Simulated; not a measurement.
# NaY2B2: one candidate structure, part 3 of 3

Where does NaY2B2 go from the start given, CaH2O2 type (P-3m1, No. 164)?

DFT PBE, scalar-relativistic, plane waves, PAW.

### Step 4. The relaxation

input.yaml reads:

```yaml
crystal:
  lattice:
    - [4.6002147388, 0.0, 0.0]
    - [-2.3001073694, 3.9839028266, 0.0]
    - [0.0, 0.0, 5.3845341971]
  atoms:
    - { symbol: Na, position: [0.0, 0.0, 0.0] }
    - { symbol: "Y", position: [0.3333333333, 0.6666666667, 0.284945372] }
    - { symbol: "Y", position: [0.6666666667, 0.3333333333, 0.715054628] }
    - { symbol: B, position: [0.3333333333, 0.6666666667, 0.7993998487] }
    - { symbol: B, position: [0.6666666667, 0.3333333333, 0.2006001513] }
basis:
  ecutwfc: 420
kpoints:
  mp_grid: { grid: [12, 12, 8] }
hamiltonian:
  xc: pbe
scf:
  occupations: { method: gaussian, width: 0.1 }
output:
  forces: true
  stress: true
  eigenvalues: true
relax:
  adjacent_minimum: "off"
  f_tol: 0.01
  max_steps: 80
  cell: { stress_tol: 0.05 }
```

The run is started by

```console
$ dft run input.yaml --threads 1 --pin off --max-ram 2560MiB --backend cpu --events-out ev --progress --plain --runs-dir out
```

The program printed:

```text
Warning: RAYON_NUM_THREADS=1 ignored (pool sized by the plan → 1); use --threads N
Engine: dft, aarch64-unknown-linux-gnu
Pseudopotentials: kind: paw
Pseudopotential: Na, paw, valence charge 9, recommended cutoff 420 eV (normal), Na.paw
Pseudopotential: Y, paw, valence charge 11, recommended cutoff 420 eV (normal), Y.paw
Pseudopotential: B, paw, valence charge 3, recommended cutoff 420 eV (normal), B.paw
Functional definition: PBE
  parameter kappa = 0.804
  parameter beta = 0.06672455060314922
  exchange = pbe_x(kappa = kappa, mu = beta*pi^2/3)
  correlation = pbe_c(beta = beta)
Crystal: 5 atoms, lattice volume = 98.681 Å³
Basis set: ecut = 420 eV, 1919 PW (Γ), exchange–correlation on 64×64×72 points (8 copies of the dense FFT grid, shifted against one another)
Bands: 24, of which v1, the nominal top of the filled ones, is band 19 counted from 1 (18 counted from 0)
Symmetry: 12 space group operations
Space group: P-3m1 (ITA 164), of the structure as read, at distance tolerance 4.6e-5 Å
k-points: 131 of 1152
Non-local potential: Na, projectors of the file, l = 0: 3, l = 1: 2, l = 2: 1
Non-local potential: Y, projectors of the file, l = 0: 3, l = 1: 2, l = 2: 2, l = 3: 1
Non-local potential: B, projectors of the file, l = 0: 2, l = 1: 2, l = 2: 1
PAW form: soft (Blöchl's): semilocal exchange-correlation on the pseudo side does not see the compensation charge
PAW one-centre angular grid: Na, 110 points (default); XC on 64 Gauss nodes
PAW one-centre angular grid: Y, 590 points (default); XC on 64 Gauss nodes
PAW one-centre angular grid: B, 110 points (default); XC on 64 Gauss nodes
Initial density: superposition of atomic densities (neutral atoms: chi_scale 0, normalization atom), corrected by the library's trained network
Initial wavefunctions: pseudopotential atomic-orbital guess
Functional: x = pbe(κ = 0.804, μ = 0.2195149727645171), c = pbe(β = 0.06672455060314922)
SCF iter   1: F=—  HF=-9493.705465 eV  |F-HF|=—  |Δ(HF+E_count)|=         —  Δρ=4.19e-3  dr2=4.18e-2  ethr=1.77e-3  ⟨swp⟩=4.9  Hψ=13318  notcnv=0
preconditioner: auto → Kerker (q_TF=auto, 2.317 Å⁻¹)  [metal: Δε(μ)=0.010 eV  Ē_g=4.647 eV  σ=0.100 eV  W_gap=0.05  n_scr=20 (ndim 8)  ℏωp=13.5 eV  f_vac=0.000  D(μ)=4.37/eV (n_scr^D=40)]
SCF iter   2: F=—  HF=-9493.699403 eV  |F-HF|=—  |Δ(HF+E_count)|=   6.06e-3  Δρ=2.57e-3  dr2=1.83e-2  ethr=1.13e-4  ⟨swp⟩=1.0  Hψ=4193  notcnv=0
SCF iter   3: F=—  HF=-9493.696297 eV  |F-HF|=—  |Δ(HF+E_count)|=   3.11e-3  Δρ=6.09e-4  dr2=5.61e-4  ethr=4.96e-5  ⟨swp⟩=2.0  Hψ=3779  notcnv=0
SCF iter   4: F=—  HF=-9493.696155 eV  |F-HF|=—  |Δ(HF+E_count)|=   1.42e-4  Δρ=2.38e-4  dr2=9.88e-5  ethr=1.52e-6  ⟨swp⟩=2.1  Hψ=5344  notcnv=0
SCF iter   5: F=—  HF=-9493.696135 eV  |F-HF|=—  |Δ(HF+E_count)|=   2.06e-5  Δρ=6.87e-5  dr2=8.29e-6  ethr=2.67e-7  ⟨swp⟩=2.6  Hψ=4911  notcnv=0
SCF iter   6: F=—  HF=-9493.696132 eV  |F-HF|=—  |Δ(HF+E_count)|=   2.55e-6  Δρ=2.42e-5  dr2=1.19e-6  ethr=2.24e-8  ⟨swp⟩=2.0  Hψ=3583  notcnv=0
SCF iter   7: F=-9493.696132 eV  HF=-9493.696132 eV  |F-HF|=1.03e-8  |Δ(HF+E_count)|=   3.56e-7  Δρ=7.05e-6  dr2=5.70e-8  ethr=2.70e-10  ⟨swp⟩=5.3  Hψ=13547  notcnv=0
SCF 1 converged in 7 iterations: F = -9493.696132 eV  dr2 = 5.70e-8
relax step   1: F+E_penalty+E_count = -9493.69613193 eV  Δ(F+E_penalty+E_count) = +0.000e0 eV  max|allowed force component| = 6.832e-2 eV/Å  Δτ_max = 0.0000 Å  P = -0.125 GPa  Ω = 98.681 Å³  (7 SCF iters, dr2 threshold 1.00e-7 eV, accepted)
Crystal: 5 atoms, lattice volume = 97.625 Å³
Initial density: handed on by an earlier stage of this run
Initial wavefunctions: those handed on with the density
iter 1 solved again at ethr=5.41e-5 eV; its pass at ethr=3.10e-3 eV (dr2=2.00e-2 eV) is discarded
SCF iter   1: F=—  HF=-9493.688889 eV  |F-HF|=—  |Δ(HF+E_count)|=         —  Δρ=3.07e-3  dr2=1.99e-2  ethr=5.41e-5  ⟨swp⟩=1.0  Hψ=15518  notcnv=0
preconditioner: auto → Kerker (q_TF=auto, 2.321 Å⁻¹)  [metal: Δε(μ)=0.014 eV  Ē_g=4.627 eV  σ=0.100 eV  W_gap=0.08  n_scr=20 (ndim 8)  ℏωp=13.6 eV  f_vac=0.000  D(μ)=4.15/eV (n_scr^D=28)]
SCF iter   2: F=—  HF=-9493.685680 eV  |F-HF|=—  |Δ(HF+E_count)|=   3.21e-3  Δρ=1.65e-3  dr2=6.49e-3  ethr=5.39e-5  ⟨swp⟩=1.0  Hψ=3146  notcnv=0
SCF iter   3: F=—  HF=-9493.684167 eV  |F-HF|=—  |Δ(HF+E_count)|=   1.51e-3  Δρ=2.22e-4  dr2=1.21e-4  ethr=1.75e-5  ⟨swp⟩=2.0  Hψ=3791  notcnv=0
SCF iter   4: F=—  HF=-9493.684125 eV  |F-HF|=—  |Δ(HF+E_count)|=   4.21e-5  Δρ=7.05e-5  dr2=1.38e-5  ethr=3.28e-7  ⟨swp⟩=2.0  Hψ=3950  notcnv=0
SCF iter   5: F=—  HF=-9493.684121 eV  |F-HF|=—  |Δ(HF+E_count)|=   4.03e-6  Δρ=3.38e-5  dr2=1.28e-6  ethr=3.73e-8  ⟨swp⟩=2.0  Hψ=5181  notcnv=0
SCF iter   6: F=-9493.684121 eV  HF=-9493.684121 eV  |F-HF|=1.19e-7  |Δ(HF+E_count)|=   3.24e-7  Δρ=1.25e-5  dr2=1.86e-7  ethr=7.88e-10  ⟨swp⟩=5.2  Hψ=14086  notcnv=0
SCF 2 converged in 6 iterations: F = -9493.684121 eV  dr2 = 1.86e-7
relax step   2: F+E_penalty+E_count = -9493.68412078 eV  Δ(F+E_penalty+E_count) = +1.201e-2 eV  max|allowed force component| = 2.963e-1 eV/Å  Δτ_max = 0.0477 Å  P = +0.153 GPa  Ω = 97.625 Å³  energy of the carried Pulay correction = +2.779e-4 eV  (6 SCF iters, dr2 threshold 2.92e-7 eV, rejected (line search))
Crystal: 5 atoms, lattice volume = 98.382 Å³
iter 1 solved again at ethr=3.40e-5 eV; its pass at ethr=3.10e-3 eV (dr2=1.26e-2 eV) is discarded
SCF iter   1: F=—  HF=-9493.699961 eV  |F-HF|=—  |Δ(HF+E_count)|=         —  Δρ=2.45e-3  dr2=1.24e-2  ethr=3.40e-5  ⟨swp⟩=1.3  Hψ=14587  notcnv=0
preconditioner: auto → Kerker (q_TF=auto, 2.318 Å⁻¹)  [metal: Δε(μ)=0.004 eV  Ē_g=4.651 eV  σ=0.100 eV  W_gap=0.02  n_scr=20 (ndim 8)  ℏωp=13.5 eV  f_vac=0.000  D(μ)=4.37/eV (n_scr^D=40)]
SCF iter   2: F=—  HF=-9493.697981 eV  |F-HF|=—  |Δ(HF+E_count)|=   1.98e-3  Δρ=1.33e-3  dr2=4.20e-3  ethr=3.35e-5  ⟨swp⟩=1.0  Hψ=3146  notcnv=0
SCF iter   3: F=—  HF=-9493.697001 eV  |F-HF|=—  |Δ(HF+E_count)|=   9.80e-4  Δρ=1.78e-4  dr2=7.40e-5  ethr=1.14e-5  ⟨swp⟩=2.0  Hψ=3815  notcnv=0
SCF iter   4: F=—  HF=-9493.696982 eV  |F-HF|=—  |Δ(HF+E_count)|=   1.86e-5  Δρ=5.85e-5  dr2=9.91e-6  ethr=2.00e-7  ⟨swp⟩=2.0  Hψ=3888  notcnv=0
SCF iter   5: F=—  HF=-9493.696981 eV  |F-HF|=—  |Δ(HF+E_count)|=   1.29e-6  Δρ=2.94e-5  dr2=9.65e-7  ethr=2.68e-8  ⟨swp⟩=2.0  Hψ=5573  notcnv=0
SCF iter   6: F=—  HF=-9493.696980 eV  |F-HF|=—  |Δ(HF+E_count)|=   9.99e-7  Δρ=1.01e-5  dr2=1.33e-7  ethr=2.61e-9  ⟨swp⟩=2.1  Hψ=4490  notcnv=0
SCF iter   7: F=—  HF=-9493.696980 eV  |F-HF|=—  |Δ(HF+E_count)|=   3.14e-8  Δρ=2.48e-6  dr2=6.86e-9  ethr=3.59e-10  ⟨swp⟩=2.1  Hψ=5405  notcnv=0
SCF iter   8: F=—  HF=-9493.696980 eV  |F-HF|=—  |Δ(HF+E_count)|=  9.04e-10  Δρ=5.41e-7  dr2=4.63e-10  ethr=1.85e-11  ⟨swp⟩=2.7  Hψ=5579  notcnv=0
SCF iter   9: F=-9493.696980 eV  HF=-9493.696980 eV  |F-HF|=9.09e-12  |Δ(HF+E_count)|=  1.09e-10  Δρ=1.57e-7  dr2=4.78e-11  ethr=1.00e-12  ⟨swp⟩=4.2  Hψ=9785  notcnv=0
SCF 3 converged in 9 iterations: F = -9493.696980 eV  dr2 = 4.78e-11
relax step   3: F+E_penalty+E_count = -9493.69697979 eV  Δ(F+E_penalty+E_count) = -8.479e-4 eV  max|allowed force component| = 9.224e-3 eV/Å  Δτ_max = 0.0086 Å  P = -0.013 GPa  Ω = 98.382 Å³  energy of the carried Pulay correction = +7.851e-5 eV  (9 SCF iters, accepted)
Crystal: 5 atoms, lattice volume = 98.339 Å³
iter 1 solved again at ethr=4.31e-8 eV; its pass at ethr=3.10e-3 eV (dr2=1.59e-5 eV) is discarded
SCF iter   1: F=—  HF=-9493.697043 eV  |F-HF|=—  |Δ(HF+E_count)|=         —  Δρ=9.52e-5  dr2=1.83e-5  ethr=4.31e-8  ⟨swp⟩=2.0  Hψ=16413  notcnv=0
preconditioner: auto → Kerker (q_TF=auto, 2.318 Å⁻¹)  [metal: Δε(μ)=0.006 eV  Ē_g=4.642 eV  σ=0.100 eV  W_gap=0.03  n_scr=20 (ndim 8)  ℏωp=13.5 eV  f_vac=0.000  D(μ)=4.36/eV (n_scr^D=40)]
SCF iter   2: F=—  HF=-9493.697037 eV  |F-HF|=—  |Δ(HF+E_count)|=   6.12e-6  Δρ=5.02e-5  dr2=5.64e-6  ethr=4.31e-8  ⟨swp⟩=1.0  Hψ=3148  notcnv=0
SCF iter   3: F=—  HF=-9493.697035 eV  |F-HF|=—  |Δ(HF+E_count)|=   1.64e-6  Δρ=7.82e-6  dr2=1.64e-7  ethr=1.52e-8  ⟨swp⟩=2.0  Hψ=3723  notcnv=0
iter 4 did not close the SCF: its close was put off for the readings that it lacked (scf_convergence_deferred on its scf_iter line)
SCF iter   4: F=-9493.697035 eV  HF=-9493.697035 eV  |F-HF|=5.19e-9  |Δ(HF+E_count)|=   4.87e-8  Δρ=3.15e-6  dr2=8.91e-9  ethr=4.43e-10  ⟨swp⟩=2.1  Hψ=3999  notcnv=0
iter 5 did not close the SCF: its close was put off for the readings that it lacked (scf_convergence_deferred on its scf_iter line)
SCF iter   5: F=-9493.697035 eV  HF=-9493.697035 eV  |F-HF|=1.33e-9  |Δ(HF+E_count)|=   2.61e-9  Δρ=1.17e-6  dr2=1.43e-9  ethr=2.41e-11  ⟨swp⟩=2.0  Hψ=5416  notcnv=0
SCF iter   6: F=-9493.697035 eV  HF=-9493.697035 eV  |F-HF|=1.33e-10  |Δ(HF+E_count)|=  6.24e-10  Δρ=3.52e-7  dr2=2.54e-10  ethr=3.87e-12  ⟨swp⟩=1.9  Hψ=9153  notcnv=0
SCF 4 converged in 6 iterations: F = -9493.697035 eV  dr2 = 2.54e-10
relax step   4: F+E_penalty+E_count = -9493.69703500 eV  Δ(F+E_penalty+E_count) = -5.520e-5 eV  max|allowed force component| = 3.947e-3 eV/Å  Δτ_max = 0.0005 Å  P = +0.005 GPa  Ω = 98.339 Å³  energy of the carried Pulay correction = +8.974e-5 eV  (6 SCF iters, dr2 threshold 1.70e-8 eV, accepted)
Crystal: 5 atoms, lattice volume = 98.337 Å³
Basis set: ecut = 420 eV, 1921 PW (Γ), exchange–correlation on 64×64×72 points (8 copies of the dense FFT grid, shifted against one another)
iter 1 solved again at ethr=1.77e-8 eV; its pass at ethr=3.10e-3 eV (dr2=6.55e-6 eV) is discarded
SCF iter   1: F=—  HF=-9493.697057 eV  |F-HF|=—  |Δ(HF+E_count)|=         —  Δρ=7.18e-5  dr2=8.89e-6  ethr=1.77e-8  ⟨swp⟩=2.0  Hψ=16407  notcnv=0
preconditioner: auto → Kerker (q_TF=auto, 2.318 Å⁻¹)  [metal: Δε(μ)=0.005 eV  Ē_g=4.642 eV  σ=0.100 eV  W_gap=0.03  n_scr=20 (ndim 8)  ℏωp=13.5 eV  f_vac=0.000  D(μ)=4.35/eV (n_scr^D=40)]
SCF iter   2: F=—  HF=-9493.697053 eV  |F-HF|=—  |Δ(HF+E_count)|=   4.40e-6  Δρ=3.86e-5  dr2=2.68e-6  ethr=1.77e-8  ⟨swp⟩=1.1  Hψ=3158  notcnv=0
SCF iter   3: F=—  HF=-9493.697052 eV  |F-HF|=—  |Δ(HF+E_count)|=   7.83e-7  Δρ=5.98e-6  dr2=6.59e-8  ethr=7.24e-9  ⟨swp⟩=2.1  Hψ=3628  notcnv=0
iter 4 did not close the SCF: its close was put off for the readings that it lacked (scf_convergence_deferred on its scf_iter line)
SCF iter   4: F=-9493.697052 eV  HF=-9493.697052 eV  |F-HF|=1.01e-9  |Δ(HF+E_count)|=   1.67e-8  Δρ=2.00e-6  dr2=4.62e-9  ethr=1.78e-10  ⟨swp⟩=2.1  Hψ=3994  notcnv=0
iter 5 did not close the SCF: its close was put off for the readings that it lacked (scf_convergence_deferred on its scf_iter line)
SCF iter   5: F=-9493.697052 eV  HF=-9493.697052 eV  |F-HF|=3.47e-10  |Δ(HF+E_count)|=  2.93e-10  Δρ=8.64e-7  dr2=6.11e-10  ethr=1.25e-11  ⟨swp⟩=2.0  Hψ=5587  notcnv=0
SCF iter   6: F=-9493.697052 eV  HF=-9493.697052 eV  |F-HF|=1.64e-11  |Δ(HF+E_count)|=  1.56e-10  Δρ=2.73e-7  dr2=1.08e-10  ethr=1.65e-12  ⟨swp⟩=2.0  Hψ=9134  notcnv=0
SCF 5 converged in 6 iterations: F = -9493.697052 eV  dr2 = 1.08e-10
relax step   5: F+E_penalty+E_count = -9493.69705207 eV  Δ(F+E_penalty+E_count) = -1.708e-5 eV  max|allowed force component| = 1.015e-3 eV/Å  Δτ_max = 0.0004 Å  P = -0.000 GPa  Ω = 98.337 Å³  energy of the carried Pulay correction = +9.026e-5 eV  (6 SCF iters, dr2 threshold 8.75e-9 eV, accepted)
Basis set: ecut = 420 eV, 1921 PW (Γ), exchange–correlation on 64×64×80 points (8 copies of the dense FFT grid, shifted against one another)
Initial wavefunctions: pseudopotential atomic-orbital guess (no wavefunctions were taken with the density)
iter 1 solved again at ethr=6.32e-8 eV; its pass at ethr=3.10e-3 eV (dr2=2.34e-5 eV) is discarded
SCF iter   1: F=—  HF=-9493.696979 eV  |F-HF|=—  |Δ(HF+E_count)|=         —  Δρ=1.58e-5  dr2=7.35e-9  ethr=6.32e-8  ⟨swp⟩=3.3  Hψ=21857  notcnv=0
SCF iter   2: F=—  HF=-9493.696963 eV  |F-HF|=—  |Δ(HF+E_count)|=   1.68e-5  Δρ=8.05e-6  dr2=1.91e-9  ethr=1.99e-11  ⟨swp⟩=2.4  Hψ=5888  notcnv=0
SCF iter   3: F=—  HF=-9493.696963 eV  |F-HF|=—  |Δ(HF+E_count)|=   4.67e-7  Δρ=6.04e-7  dr2=7.05e-11  ethr=5.16e-12  ⟨swp⟩=2.0  Hψ=5204  notcnv=0
iter 4 did not close the SCF: its close was put off for the readings that it lacked (scf_convergence_deferred on its scf_iter line)
SCF iter   4: F=-9493.696963 eV  HF=-9493.696963 eV  |F-HF|=2.91e-11  |Δ(HF+E_count)|=   1.80e-9  Δρ=1.30e-7  dr2=9.71e-12  ethr=1.00e-12  ⟨swp⟩=1.0  Hψ=3144  notcnv=0
iter 5 did not close the SCF: its close was put off for the readings that it lacked (scf_convergence_deferred on its scf_iter line)
SCF iter   5: F=-9493.696963 eV  HF=-9493.696963 eV  |F-HF|=0.00e0  |Δ(HF+E_count)|=  3.09e-11  Δρ=4.58e-8  dr2=2.52e-12  ethr=1.00e-12  ⟨swp⟩=1.0  Hψ=3144  notcnv=0
iter 6 did not close the SCF: its close was put off for the readings that it lacked (scf_convergence_deferred on its scf_iter line)
SCF iter   6: F=-9493.696963 eV  HF=-9493.696963 eV  |F-HF|=3.64e-12  |Δ(HF+E_count)|=  5.46e-12  Δρ=1.42e-8  dr2=4.88e-13  ethr=1.00e-12  ⟨swp⟩=1.0  Hψ=3144  notcnv=0
iter 7 did not close the SCF: its close was put off for the readings that it lacked (scf_convergence_deferred on its scf_iter line)
SCF iter   7: F=-9493.696963 eV  HF=-9493.696963 eV  |F-HF|=0.00e0  |Δ(HF+E_count)|=  3.64e-12  Δρ=2.74e-9  dr2=1.29e-14  ethr=1.00e-12  ⟨swp⟩=1.0  Hψ=3144  notcnv=0
SCF iter   8: F=-9493.696963 eV  HF=-9493.696963 eV  |F-HF|=3.64e-12  |Δ(HF+E_count)|=  3.64e-12  Δρ=9.76e-10  dr2=1.53e-15  ethr=1.00e-12  ⟨swp⟩=1.0  Hψ=6812  notcnv=0
SCF 6 converged in 8 iterations: F = -9493.696963 eV  dr2 = 1.53e-15
relax step   6: F+E_penalty+E_count = -9493.69696319 eV  Δ(F+E_penalty+E_count) = +8.889e-5 eV  max|allowed force component| = 1.015e-3 eV/Å  Δτ_max = 0.0000 Å  P = -0.001 GPa  Ω = 98.337 Å³  stress off target by 2.96e-3 GPa  SCF on the basis re-selected at this cell (its energy is not comparable with the rows above)  (8 SCF iters)
basis re-selected at this cell: Δ(F+E_penalty+E_count) = +8.889e-5 eV, ΔP = -0.001 GPa vs the last step (what re-selecting the basis moved, of the pressure what is left beyond the Pulay correction that the steps carried, after the strain that the cell walked since its last selection, with what the two solves' SCF thresholds leave and, on support functions, any second-order correction that the steps lacked; it is no measure of the basis error at this ecutwfc). The dense FFT grid was sized anew with the basis: this SCF ran on 32×32×40 points, the steps before it on 32×32×36, so part of this shift can come from that change (see relax.cell in the input reference). This SCF's stress stands 2.96e-3 GPa from its target on what of the cell is left free (relax.cell.stress_tol is 5.00e-2 GPa) and its largest allowed force component is 1.01e-3 eV/Å (relax.f_tol is 1.00e-2 eV/Å): within both
SCF converged after 8 iterations
Free energy (F): -9493.696963 eV
Harris-Foulkes:  -9493.696963 eV  (|F-HF|=3.64e-12)
Internal energy: -9493.675215 eV  (E = F + TS)
E sigma→0 (E₀):  -9493.686089 eV
Entropy (-TS):   -0.021749 eV (-4.350 meV/atom)
Fermi energy:    7.887860 eV
--- Per-component energies (eV) ---
  E_band       = -412.918809
  E_kinetic    = 816.977993
  E_local      = -2557.009289  (includes V_loc(G=0)·N_el)
  E_nonlocal   = 241.357673
  E_hartree    = 878.673845
  E_xc         = -446.952237
  E_vxc        = -520.670342  (∫ρ·V_xc dr)
  E_paw        = -6070.613168  (= ΣΔE_a)
  E_vpaw       = -150.922500  (= ΣTr[D̂ρ^β])
  E_aug_tail   = -0.000034  (compensation charges beyond the density's cutoff)
  E_ewald      = -2356.109997
  E_smearing   = -0.021749  (= −TS)
  E_closure    = 0.000000  (closes the sum)
  Σ components = -9493.696963   (vs F -9493.696963, Δ=0.00e0)
--- Forces (eV/Å), atoms counted from 1 ---
  atom   1  Na    -0.00000000     0.00000000     0.00000000
  atom   2  Y     -0.00000000    -0.00000000    -0.00101456
  atom   3  Y      0.00000000     0.00000000     0.00101456
  atom   4  B     -0.00000000    -0.00000000     0.00040250
  atom   5  B      0.00000000     0.00000000    -0.00040250
  max |Σ_I F_I| component: 2.78e-17 eV/Å
--- Stress (GPa, compression-positive) ---
       -0.002958       0.000000       0.000000
        0.000000      -0.002958       0.000000
        0.000000       0.000000       0.002907
  P = ⅓ Tr σ = -0.0010 GPa (-0.010 kbar)
--- Band table (eV; the first three rows and the last of 131) ---
  k-point 0: bands = ["-43.5046", "-34.0168", "-33.9659", "-15.4779", "-15.4462", "-15.4462", "-14.1601", "-14.1107", "-14.1107", "-13.9592", "-13.9592", "-13.8662", "0.8348", "2.6746", "7.0045", "7.2166", "7.2166", "7.3174", "7.3174", "9.5066", "9.5066", "10.2368", "10.6496", "11.9501"]
  k-point 1: bands = ["-43.5046", "-34.0159", "-33.9668", "-15.4779", "-15.4463", "-15.4463", "-14.1514", "-14.1067", "-14.1067", "-13.9631", "-13.9631", "-13.8770", "0.9247", "2.6828", "6.8352", "7.0540", "7.0540", "7.3661", "7.3661", "9.6061", "9.6912", "9.6912", "10.7414", "12.0848"]
  k-point 2: bands = ["-43.5046", "-34.0137", "-33.9691", "-15.4778", "-15.4464", "-15.4464", "-14.1270", "-14.0959", "-14.0959", "-13.9738", "-13.9738", "-13.9066", "1.1781", "2.6651", "6.4996", "6.8373", "6.8373", "7.3307", "7.3307", "8.6128", "10.1840", "10.1840", "10.8672", "12.3358"]
  k-point 130: bands = ["-43.5044", "-33.9896", "-33.9896", "-15.4892", "-15.4594", "-15.4594", "-14.1758", "-14.1758", "-14.1237", "-13.9996", "-13.8912", "-13.8912", "2.9671", "2.9671", "5.7779", "5.7779", "6.2935", "7.3730", "8.0042", "8.0042", "9.8059", "10.3352", "10.8673", "12.3049"]
--- Relaxed structure (5 steps of the walk, 4 accepted, 1 SCFs on fresh bases) ---
  F+E_penalty+E_count = -9493.69696319 eV   max|allowed force component| = 1.015e-3 eV/Å   (the final SCF, on the basis selected at the relaxed cell)
  cell:  # Å, volume = 98.3369 Å³
    - [4.590622005548451, -3.514916656064408e-34, -5.112606045184593e-34]
    - [-2.2953110027742256, 3.975595275976827, -1.4134221520423956e-32]
    - [0.0, -2.0047359140217195e-32, 5.388186196184264]
  atoms:
    - { symbol: Na, position: [-1.1804210619955605e-35, 1.1279985312047449e-35, -2.0135486799757743e-21] }
    - { symbol: Y, position: [0.3333333333333333, 0.6666666666666666, 0.2866509256146294] }
    - { symbol: Y, position: [0.6666666666666666, 0.3333333333333333, 0.7133490743853704] }
    - { symbol: B, position: [0.3333333333333333, 0.6666666666666666, 0.7997240425353598] }
    - { symbol: B, position: [0.6666666666666666, 0.3333333333333333, 0.20027595746464014] }
```

Wall time 2 min (1 thread of Arm Neoverse V1, shared host); peak memory 0.53 GiB.

Step by step:

| step | E - E(step 1) (eV/cell) | largest force component (eV/Å) | pressure (GPa) | volume (Å³) |
| --- | --- | --- | --- | --- |
| 1 | 0.0000 | 0.0683 | -0.12 | 98.68 |
| 2 | 0.0120 | 0.2963 | 0.15 | 97.62 |
| 3 | -0.0008 | 0.0092 | -0.01 | 98.38 |
| 4 | -0.0009 | 0.0039 | 0.01 | 98.34 |
| 5 | -0.0009 | 0.0010 | 0.00 | 98.34 |
| 6 | -0.0008 | 0.0010 | 0.00 | 98.34 |

Step 1 is the start. Step 6 repeats the geometry before it on a plane-wave basis chosen anew for that cell, so its energy need not be comparable with the rows above. Step 2 was tried and not accepted.

|  | before | after | change |
| --- | --- | --- | --- |
| a (Å) | 4.600 | 4.591 | -0.2 % |
| b (Å) | 4.600 | 4.591 | -0.2 % |
| c (Å) | 5.385 | 5.388 | +0.1 % |
| volume (Å³/atom) | 19.74 | 19.67 | -0.3 % |
| shortest distance (Å) | 2.614 | 2.624 | +0.4 % |
| space group (0.01 Å) | P-3m1 | P-3m1 | same |

Forces and stress were held to the start's 12 operations: a distortion of lower symmetry was not tested.

### Step 5. Results

The summary covers parts 1 to 3. Changes of volume or cell count from the first structure of part 1.

Formation energies count from the elements, computed with the same settings in runs not shown here.

| quantity | value |
| --- | --- |
| cell | a = 4.591 Å, b = 4.591 Å, c = 5.388 Å, α = 90.00°, β = 90.00°, γ = 120.00° |
| space group | P-3m1 (No. 164) |
| volume | 19.67 Å³/atom |
| gap on the mesh | none (metal) |
| formation energy from the elements | +0.379 eV/atom |

In words: The space group stayed P-3m1, and from the first guess the volume went from 17.79 to 19.67 Å³/atom. The formation energy of +0.38 eV/atom is positive, so the elements lie lower than this structure; another structure of the compound can lie lower. Where forces pass 15 eV/Å atoms stand far too close, the PAW spheres overlap strongly and those numbers are rough.
